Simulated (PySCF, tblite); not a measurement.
# C5H11AsO: geometry, infrared bands and NMR shifts

What infrared bands and NMR shifts should C5H11AsO (`CC(C)([AsH2])CC=O`) show?

Programs: tblite 0.8.0 and PySCF 2.14.0, with density-fitted response routines of our own. Each step states its level of theory. These are calculated values for one molecule in the gas phase, unless marked as measured. Atoms count from 0, in the outputs and in this text.

## (1) The molecule as given

18 atoms, charge 0, multiplicity 1; geometry from: force field or distance geometry start.

Bonds of the start (Å): C0–C1 1.51, C1–C2 1.50, C1–As3 1.97, C1–C4 1.51, C4–C5 1.48, C5–O6 1.24, C0–H7 1.10, C0–H8 1.10, C0–H9 1.10, C2–H10 1.12, C2–H11 1.12, C2–H12 1.11, As3–H13 1.56, As3–H14 1.56, C4–H15 1.10, C4–H16 1.11, C5–H17 1.11.

## (2) Geometry optimisation with GFN2-xTB

What the job is given:

```
{"job": {"kind": "relax", "xc": "GFN2-xTB", "basis": "xTB"}, "charge": 0, "multiplicity": 1}
C     -0.021300    -0.778500    -1.312000
C     -0.217800     0.112800    -0.109900
C     -0.994400     1.365000    -0.367300
As    -1.256400    -0.942300     1.190900
C      1.109500     0.573400     0.451500
C      1.952700    -0.581400     0.848200
O      3.084700    -0.373600     1.317800
H     -0.154500    -1.822200    -0.988500
H      0.991400    -0.690500    -1.737500
H     -0.743800    -0.573800    -2.110100
H     -0.338500     2.177500    -0.783800
H     -1.357500     1.710400     0.632800
H     -1.903300     1.193400    -0.974900
H     -2.394700    -0.028900     1.740000
H     -1.940200    -2.096800     0.389100
H      1.687300     1.175900    -0.267700
H      0.875900     1.216000     1.323300
H      1.612200    -1.630200     0.746500
```

On the command line:

```
$ OMP_NUM_THREADS=1 python probes_run.py task.json out
```

The driver reads the jobs from task.json and runs them one after another.

**Question.** This job is followed by: GFN2-xTB harmonic vibrations, gas phase; GIAO PBE0/pcSseg-1 NMR shielding, non-relativistic, gas phase. What will the session give for the following? strongest single infrared mode (GFN2-xTB); zero-point energy (GFN2-xTB); ¹³C shifts against TMS (PBE0/pcSseg-1, means over atoms taken as alike); ¹H shifts against TMS (PBE0/pcSseg-1, means over atoms taken as alike); ⁷⁵As shifts against AsH3 (PBE0/pcSseg-1); ¹⁷O shifts against H2O (PBE0/pcSseg-1).

The runs gave:

```
                                                               quantity                        value
                              strongest single infrared mode (GFN2-xTB)        1904 cm⁻¹, 806 km/mol
                                           zero-point energy (GFN2-xTB)                89.2 kcal/mol
¹³C shifts against TMS (PBE0/pcSseg-1, means over atoms taken as alike)  207.5, 61.2, 37.1, 35.7 ppm
 ¹H shifts against TMS (PBE0/pcSseg-1, means over atoms taken as alike)  10.49, 3.31, 2.29, 1.41 ppm
                               ⁷⁵As shifts against AsH3 (PBE0/pcSseg-1)                      420 ppm
                                 ¹⁷O shifts against H2O (PBE0/pcSseg-1)                    709.5 ppm
```

In words: Relaxing lowered the energy by 1.191 eV in 131 steps; the close pair that moved most is As3–H14, from 1.563 to 1.504 Å. All 48 modes are real, so the xTB geometry is a minimum. The strongest single mode, at 1904 cm⁻¹, moves mainly H13. GFN2-xTB is a fitted tight-binding method: band positions and strengths are rough. Its intensities can rank the bands wrongly. C5 (aldehyde carbonyl carbon) lies farthest downfield among carbon, at 207.5 ppm; low-lying n→π* states of the double bond to the heteroatom give a large paramagnetic term (-270 ppm). H17 (hydrogen on an aldehyde carbonyl carbon) lies farthest downfield among hydrogen, at 10.49 ppm; the C=O anisotropy and electron withdrawal place aldehyde protons far downfield. At PBE0/pcSseg-1: The largest span, 1353 ppm, is at O6, where the paramagnetic term is -769 ppm. Spin-orbit coupling is left out, which matters for shieldings and couplings at and beside the heavy atoms.

Wall-clock with 18 atoms in the input: PBE0/pcSseg-1 NMR shielding in PySCF, 34 s, on one thread of Arm Neoverse V1. Time covers all that its run computed. The hosts were shared with other jobs, which can slow a run.
